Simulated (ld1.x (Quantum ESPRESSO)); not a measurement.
# Pseudopotential generation for carbon: TM, LDA (PW92), part 2 of 2

Task: generate the file, and judge it by its errors in other configurations, its logarithmic derivatives, its ghosts and its cutoff.

ld1.x (Quantum ESPRESSO) 7.5; LDA (PW92), scalar-relativistic. The steps go on from the part before.

### 3 Configuration tests

C.test.in reads:

```
 &input
   title='C', zed=6., rel=1, dft='PW', iswitch=2,
   config='[He] 2s2 2p2 3d-2'
 /
 &test
   file_pseudo='C.UPF', nconf=10,
   configts(1)='2s2 2p2',
   configts(2)='2s2 2p1',
   configts(3)='2s2 2p0',
   configts(4)='2s1 2p0',
   configts(5)='2s0 2p4',
   configts(6)='2s1 2p3',
   configts(7)='2s1 2p2',
   configts(8)='2s2 2p2.3',
   configts(9)='2s2 2p2', lsdts(9)=1,
   configts(10)='2s2 2p1', lsdts(10)=1
 /
```

The run is started by

```sh
ld1.x < C.test.in > C.test.out
```

C.test.out, the pseudopotential blocks:

```text
     ---------------------- Testing the pseudopotential ----------------------

     C
     scalar relativistic calculation

     atomic number is  6.00   valence charge is  4.00
     dft =PW   lsd =0 sic =0 latt =0  beta=0.20 tr2=1.0E-14
     mesh =1073 r(mesh) = 100.30751 xmin = -7.00 dx = 0.01250

     n l     nl             e AE (Ry)        e PS (Ry)    De AE-PS (Ry)
     1 0     2S   1( 2.00)       -1.00247       -1.00247       -0.00000
     2 1     2P   1( 2.00)       -0.39806       -0.39806        0.00000

     eps = 1.1E-16  iter =  4

     Etot =     -74.881076 Ry,     -37.440538 Ha,   -1018.808934 eV
     Etotps =   -10.664914 Ry,      -5.332457 Ha,    -145.103553 eV

     Ekin =       6.164201 Ry,       3.082100 Ha,      83.868223 eV
     Encl =     -23.842338 Ry,     -11.921169 Ha,    -324.391533 eV
     Ehrt =       8.702871 Ry,       4.351436 Ha,     118.408592 eV
     Ecxc =      -2.737643 Ry,      -1.368822 Ha,     -37.247532 eV
     Epseu=       1.047995 Ry,       0.523997 Ha,      14.258697 eV

     ---------------------- End of pseudopotential test ----------------------

     ---------------------- Testing the pseudopotential ----------------------

     C
     scalar relativistic calculation

     atomic number is  6.00   valence charge is  4.00
     dft =PW   lsd =0 sic =0 latt =0  beta=0.20 tr2=1.0E-14
     mesh =1073 r(mesh) = 100.30751 xmin = -7.00 dx = 0.01250

     n l     nl             e AE (Ry)        e PS (Ry)    De AE-PS (Ry)
     1 0     2S   1( 2.00)       -1.88185       -1.88011       -0.00174
     2 1     2P   1( 1.00)       -1.25831       -1.25290       -0.00541  !

     eps = 3.0E-18  iter =  7

     Etot =     -74.073714 Ry,     -37.036857 Ha,   -1007.824220 eV
     Etotps =    -9.859263 Ry,      -4.929632 Ha,    -134.142109 eV
     dEtot_ae =       0.807362 Ry
     dEtot_ps =       0.805651 Ry,   Delta E=       0.001710 Ry

     Ekin =       4.755958 Ry,       2.377979 Ha,      64.708104 eV
     Encl =     -19.437857 Ry,      -9.718928 Ha,    -264.465517 eV
     Ehrt =       5.487460 Ry,       2.743730 Ha,      74.660699 eV
     Ecxc =      -2.092623 Ry,      -1.046311 Ha,     -28.471584 eV
     Epseu=       1.427799 Ry,       0.713899 Ha,      19.426190 eV

     ---------------------- End of pseudopotential test ----------------------

     ---------------------- Testing the pseudopotential ----------------------

     C
     scalar relativistic calculation

     atomic number is  6.00   valence charge is  4.00
     dft =PW   lsd =0 sic =0 latt =0  beta=0.20 tr2=1.0E-14
     mesh =1073 r(mesh) = 100.30751 xmin = -7.00 dx = 0.01250

     n l     nl             e AE (Ry)        e PS (Ry)    De AE-PS (Ry)
     1 0     2S   1( 2.00)       -2.95242       -2.93573       -0.01669  !
     2 1     2P   1( 0.00)       -2.34068       -2.30775       -0.03293  !

     eps = 2.4E-15  iter =  9

     Etot =     -72.290755 Ry,     -36.145377 Ha,    -983.565825 eV
     Etotps =    -8.092569 Ry,      -4.046285 Ha,    -110.105013 eV
     dEtot_ae =       2.590321 Ry
     dEtot_ps =       2.572345 Ry,   Delta E=       0.017975 Ry

     Ekin =       2.254997 Ry,       1.127499 Ha,      30.680801 eV
     Encl =     -13.666861 Ry,      -6.833430 Ha,    -185.947112 eV
     Ehrt =       2.625898 Ry,       1.312949 Ha,      35.727162 eV
     Ecxc =      -1.323523 Ry,      -0.661762 Ha,     -18.007454 eV
     Epseu=       2.016920 Ry,       1.008460 Ha,      27.441590 eV

     ---------------------- End of pseudopotential test ----------------------

     ---------------------- Testing the pseudopotential ----------------------

     C
     scalar relativistic calculation

     atomic number is  6.00   valence charge is  4.00
     dft =PW   lsd =0 sic =0 latt =0  beta=0.20 tr2=1.0E-14
     mesh =1073 r(mesh) = 100.30751 xmin = -7.00 dx = 0.01250

     n l     nl             e AE (Ry)        e PS (Ry)    De AE-PS (Ry)
     1 0     2S   1( 1.00)       -4.10605       -4.06964       -0.03641  !
     2 1     2P   1( 0.00)       -3.53369       -3.45895       -0.07474  !

     eps = 3.9E-15  iter =  7

     Etot =     -68.765298 Ry,     -34.382649 Ha,    -935.599537 eV
     Etotps =    -4.592264 Ry,      -2.296132 Ha,     -62.480940 eV
     dEtot_ae =       6.115778 Ry
     dEtot_ps =       6.072650 Ry,   Delta E=       0.043128 Ry

     Ekin =       1.266936 Ry,       0.633468 Ha,      17.237540 eV
     Encl =      -7.173776 Ry,      -3.586888 Ha,     -97.604193 eV
     Ehrt =       0.694439 Ry,       0.347220 Ha,       9.448324 eV
     Ecxc =      -0.564538 Ry,      -0.282269 Ha,      -7.680935 eV
     Epseu=       1.184675 Ry,       0.592337 Ha,      16.118323 eV

     ---------------------- End of pseudopotential test ----------------------

     ---------------------- Testing the pseudopotential ----------------------

     C
     scalar relativistic calculation

     atomic number is  6.00   valence charge is  4.00
     dft =PW   lsd =0 sic =0 latt =0  beta=0.20 tr2=1.0E-14
     mesh =1073 r(mesh) = 100.30751 xmin = -7.00 dx = 0.01250

     n l     nl             e AE (Ry)        e PS (Ry)    De AE-PS (Ry)
     1 0     2S   1( 0.00)       -1.06371       -1.06260       -0.00111
     2 1     2P   1( 4.00)       -0.45430       -0.45598        0.00169

     eps = 4.2E-15  iter = 12

     Etot =     -73.667150 Ry,     -36.833575 Ha,   -1002.292641 eV
     Etotps =    -9.453609 Ry,      -4.726804 Ha,    -128.622897 eV
     dEtot_ae =       1.213925 Ry
     dEtot_ps =       1.211306 Ry,   Delta E=       0.002619 Ry

     Ekin =       9.235983 Ry,       4.617992 Ha,     125.661952 eV
     Encl =     -23.626684 Ry,     -11.813342 Ha,    -321.457412 eV
     Ehrt =       8.445745 Ry,       4.222872 Ha,     114.910209 eV
     Ecxc =      -2.663985 Ry,      -1.331993 Ha,     -36.245364 eV
     Epseu=      -0.844667 Ry,      -0.422334 Ha,     -11.492282 eV

     ---------------------- End of pseudopotential test ----------------------

     ---------------------- Testing the pseudopotential ----------------------

     C
     scalar relativistic calculation

     atomic number is  6.00   valence charge is  4.00
     dft =PW   lsd =0 sic =0 latt =0  beta=0.20 tr2=1.0E-14
     mesh =1073 r(mesh) = 100.30751 xmin = -7.00 dx = 0.01250

     n l     nl             e AE (Ry)        e PS (Ry)    De AE-PS (Ry)
     1 0     2S   1( 1.00)       -1.03478       -1.03462       -0.00016
     2 1     2P   1( 3.00)       -0.42779       -0.42890        0.00111

     eps = 1.8E-17  iter =  7

     Etot =     -74.275362 Ry,     -37.137681 Ha,   -1010.567786 eV
     Etotps =   -10.059813 Ry,      -5.029907 Ha,    -136.870734 eV
     dEtot_ae =       0.605713 Ry
     dEtot_ps =       0.605101 Ry,   Delta E=       0.000612 Ry

     Ekin =       7.679539 Ry,       3.839770 Ha,     104.485457 eV
     Encl =     -23.719502 Ry,     -11.859751 Ha,    -322.720259 eV
     Ehrt =       8.564932 Ry,       4.282466 Ha,     116.531838 eV
     Ecxc =      -2.697311 Ry,      -1.348656 Ha,     -36.698791 eV
     Epseu=       0.112528 Ry,       0.056264 Ha,       1.531020 eV

     ---------------------- End of pseudopotential test ----------------------

     ---------------------- Testing the pseudopotential ----------------------

     C
     scalar relativistic calculation

     atomic number is  6.00   valence charge is  4.00
     dft =PW   lsd =0 sic =0 latt =0  beta=0.20 tr2=1.0E-14
     mesh =1073 r(mesh) = 100.30751 xmin = -7.00 dx = 0.01250

     n l     nl             e AE (Ry)        e PS (Ry)    De AE-PS (Ry)
     1 0     2S   1( 1.00)       -1.88838       -1.89024        0.00185
     2 1     2P   1( 2.00)       -1.26344       -1.26401        0.00057

     eps = 3.7E-17  iter =  7

     Etot =     -73.449483 Ry,     -36.724742 Ha,    -999.331131 eV
     Etotps =    -9.232549 Ry,      -4.616275 Ha,    -125.615231 eV
     dEtot_ae =       1.431592 Ry
     dEtot_ps =       1.432365 Ry,   Delta E=      -0.000773 Ry

     Ekin =       6.575633 Ry,       3.287816 Ha,      89.466044 eV
     Encl =     -19.496088 Ry,      -9.748044 Ha,    -265.257785 eV
     Ehrt =       5.451108 Ry,       2.725554 Ha,      74.166098 eV
     Ecxc =      -2.077934 Ry,      -1.038967 Ha,     -28.271739 eV
     Epseu=       0.314732 Ry,       0.157366 Ha,       4.282152 eV

     ---------------------- End of pseudopotential test ----------------------

     ---------------------- Testing the pseudopotential ----------------------

     C
     scalar relativistic calculation

     atomic number is  6.00   valence charge is  4.00
     dft =PW   lsd =0 sic =0 latt =0  beta=0.20 tr2=1.0E-14
     mesh =1073 r(mesh) = 100.30751 xmin = -7.00 dx = 0.01250

     n l     nl             e AE (Ry)        e PS (Ry)    De AE-PS (Ry)
     1 0     2S   1( 2.00)       -0.78792       -0.78770       -0.00022
     2 1     2P   1( 2.30)       -0.19375       -0.19384        0.00009

     eps = 1.2E-15  iter =  9

     Etot =     -74.969109 Ry,     -37.484554 Ha,   -1020.006685 eV
     Etotps =   -10.752971 Ry,      -5.376486 Ha,    -146.301627 eV
     dEtot_ae =      -0.088033 Ry
     dEtot_ps =      -0.088057 Ry,   Delta E=       0.000024 Ry

     Ekin =       6.375983 Ry,       3.187992 Ha,      86.749671 eV
     Encl =     -24.837747 Ry,     -12.418874 Ha,    -337.934766 eV
     Ehrt =       9.616554 Ry,       4.808277 Ha,     130.839887 eV
     Ecxc =      -2.887882 Ry,      -1.443941 Ha,     -39.291641 eV
     Epseu=       0.980121 Ry,       0.490060 Ha,      13.335221 eV

     ---------------------- End of pseudopotential test ----------------------

     ---------------------- Testing the pseudopotential ----------------------

     C
     scalar relativistic calculation

     atomic number is  6.00   valence charge is  4.00
     dft =PW   lsd =1 sic =0 latt =0  beta=0.20 tr2=1.0E-14
     mesh =1073 r(mesh) = 100.30751 xmin = -7.00 dx = 0.01250

     n l     nl             e AE (Ry)        e PS (Ry)    De AE-PS (Ry)
     1 0     2S   1( 1.00)       -1.06271       -1.06700        0.00429
     2 1     2P   1( 2.00)       -0.45418       -0.45817        0.00398
     1 0     2S   2( 1.00)       -0.87160       -0.85778       -0.01383  !
     2 1     2P   2( 0.00)       -0.27906       -0.26724       -0.01183  !

     eps = 1.4E-15  iter =  9

     Etot =     -74.968822 Ry,     -37.484411 Ha,   -1020.002787 eV
     Etotps =   -10.760904 Ry,      -5.380452 Ha,    -146.409551 eV
     dEtot_ae =      -0.087747 Ry
     dEtot_ps =      -0.095989 Ry,   Delta E=       0.008243 Ry

     Ekin =       6.367818 Ry,       3.183909 Ha,      86.638575 eV
     Encl =     -24.054233 Ry,     -12.027117 Ha,    -327.274513 eV
     Ehrt =       8.809047 Ry,       4.404524 Ha,     119.853195 eV
     Ecxc =      -2.869382 Ry,      -1.434691 Ha,     -39.039933 eV
     Epseu=       0.985846 Ry,       0.492923 Ha,      13.413124 eV

     ---------------------- End of pseudopotential test ----------------------

     ---------------------- Testing the pseudopotential ----------------------

     C
     scalar relativistic calculation

     atomic number is  6.00   valence charge is  4.00
     dft =PW   lsd =1 sic =0 latt =0  beta=0.20 tr2=1.0E-14
     mesh =1073 r(mesh) = 100.30751 xmin = -7.00 dx = 0.01250

     n l     nl             e AE (Ry)        e PS (Ry)    De AE-PS (Ry)
     1 0     2S   1( 1.00)       -1.93301       -1.93638        0.00337
     2 1     2P   1( 1.00)       -1.30966       -1.30931       -0.00035
     1 0     2S   2( 1.00)       -1.80901       -1.79838       -0.01063  !
     2 1     2P   2( 0.00)       -1.18560       -1.17134       -0.01426  !

     eps = 5.5E-15  iter = 13

     Etot =     -74.104577 Ry,     -37.052288 Ha,   -1008.244132 eV
     Etotps =    -9.893561 Ry,      -4.946781 Ha,    -134.608761 eV
     dEtot_ae =       0.776499 Ry
     dEtot_ps =       0.771353 Ry,   Delta E=       0.005146 Ry

     Ekin =       4.821730 Ry,       2.410865 Ha,      65.602979 eV
     Encl =     -19.494325 Ry,      -9.747162 Ha,    -265.233798 eV
     Ehrt =       5.507307 Ry,       2.753653 Ha,      74.930723 eV
     Ecxc =      -2.135344 Ry,      -1.067672 Ha,     -29.052837 eV
     Epseu=       1.407071 Ry,       0.703535 Ha,      19.144172 eV

     ---------------------- End of pseudopotential test ----------------------
```

The tests as a table, with energies relative to 2s2 2p2. Spin-polarised rows fill open shells by Hund's rule and count from the unpolarised reference.

| valence configuration | charge | ΔE all-electron (eV) | error AE − PS (meV) |
| --- | --- | --- | --- |
| 2s2 2p1 | +1 | 10.985 | +23 |
| 2s2 2p0 | +2 | 35.243 | +245 |
| 2s1 2p0 | +3 | 83.209 | +587 |
| 2s0 2p4 | 0 | 16.516 | +36 |
| 2s1 2p3 | 0 | 8.241 | +8.3 |
| 2s1 2p2 | +1 | 19.478 | -11 |
| 2s2 2p2.3 | -0.3 | -1.198 | +0.3 |
| 2s2 2p2 (spin-polarised) | 0 | -1.194 | +112 |
| 2s2 2p1 (spin-polarised) | +1 | 10.565 | +70 |

### 4 Does it scatter like the atom?

Taken from the files of the generation run. The phase is arctan(r·u′/u) with u = r·R, unwrapped, with energies in Ry. A pole is an energy at which the radial function vanishes at the test radius. The pseudo phase is shifted by a multiple of π to meet the all-electron one at the reference energy. Levels narrower than the energy grid can be missing from the poles. The last column is the largest difference on the grid between −1 and +1 Ry.

```tsv
channel	radius (bohr)	reference (Ry)	poles AE	poles PS	window around the reference with phases within 0.05 rad (Ry)	largest difference near zero (rad)
s	1.99	-1.00	0.18	0.17	below 3.2	0.002
p	1.99	-0.40	0.66	0.68	below 2.9	0.004
d	1.99	0.05	none	none	the whole range	0.000
```

Phases (rad) along the scan:

```tsv
E (Ry)	p AE	p PS	s AE	s PS
-3.00	1.246	1.246	1.169	1.169
-2.52	1.204	1.204	1.078	1.078
-2.04	1.139	1.140	0.893	0.893
-1.56	1.024	1.026	0.375	0.374
-1.08	0.757	0.758	-0.754	-0.754
-0.60	-0.112	-0.111	-1.302	-1.302
-0.12	-1.137	-1.137	-1.500	-1.501
0.36	-1.470	-1.467	-1.604	-1.605
0.84	-1.615	-1.611	-1.675	-1.677
1.32	-1.710	-1.703	-1.735	-1.739
1.80	-1.793	-1.781	-1.794	-1.801
2.28	-1.884	-1.863	-1.861	-1.873
2.76	-2.009	-1.967	-1.948	-1.972
3.24	-2.215	-2.124	-2.078	-2.128
3.72	-2.625	-2.404	-2.300	-2.420
4.20	-3.353	-2.939	-2.727	-3.003
4.68	-3.959	-3.628	-3.400	-3.724
```

### 5 Plane-wave convergence, by spherical Bessel functions

This step uses the generator's waves and projectors in a separate script. Basis: spherical Bessel functions vanishing at 20 bohr, q² up to the cutoff; potential fixed at the reference.

All-electron valence levels (Ry): 2s -1.0025, 2p -0.3981. The lowest levels of each channel (Ry) by cutoff; the last column sums, over occupied levels, occupation times the distance from the level at 400 Ry. A positive value at high cutoff is not a bound level.

```tsv
cutoff (Ry)	s #1	p #1	d #1	f #1	Σ f·Δε (mRy)
8	-0.9211	-0.1829	0.0740	0.1177	593.1
15	-0.9483	-0.3137	0.0740	0.1177	277.0
21	-0.9751	-0.3645	0.0740	0.1177	121.8
35	-0.9916	-0.3973	0.0740	0.1177	23.2
50	-0.9925	-0.3979	0.0740	0.1177	20.3
60	-0.9939	-0.3980	0.0740	0.1177	17.3
80	-0.9980	-0.3981	0.0740	0.1177	8.8
90	-1.0000	-0.3981	0.0740	0.1177	4.9
120	-1.0015	-0.3981	0.0740	0.1177	1.8
160	-1.0017	-0.3981	0.0740	0.1177	1.5
180	-1.0020	-0.3981	0.0740	0.1177	1.0
230	-1.0024	-0.3981	0.0740	0.1177	0.2
400	-1.0025	-0.3981	0.0740	0.1177	0.0
```

The sum stays within 10 mRy from 80 Ry and within 1 mRy from 180 Ry. The sum leaves out empty levels, which can need more. Ghost test: no level below the all-electron spectrum of its channel (s, p, d, f tested).

### 6 Results

This closing draws on all 2 parts.

| quantity | value |
| --- | --- |
| cutoffs for 10 and 1 mRy, occupied levels | 80 Ry and 180 Ry |
| bound ghosts | none found |
| largest test error (AE − PS), unpolarised tests | +587 meV, for 2s1 2p0 |
| largest phase difference near zero energy, channels read | 0.004 rad |

The worst unpolarised test, 2s1 2p0, is off by 587 meV on 83.2 eV; by total energies transferability rates as poor. That test lies far up in energy; among those under 40 eV, nearer to bonding, the largest error is 245 meV. It counts as hard, with 80 Ry needed at the looser tolerance. The slowest occupied level is 2s: taken alone it needs 120 Ry to come within 1 mRy, against 35 Ry for 2p. It is free of bound ghosts as far as tested. Near zero energy the phases of the channels with partial waves agree within 0.004 rad.

The calculation behind this needed 0.97 s of wall time on one thread of Arm Neoverse V1. The machine was shared, so the time is rough.
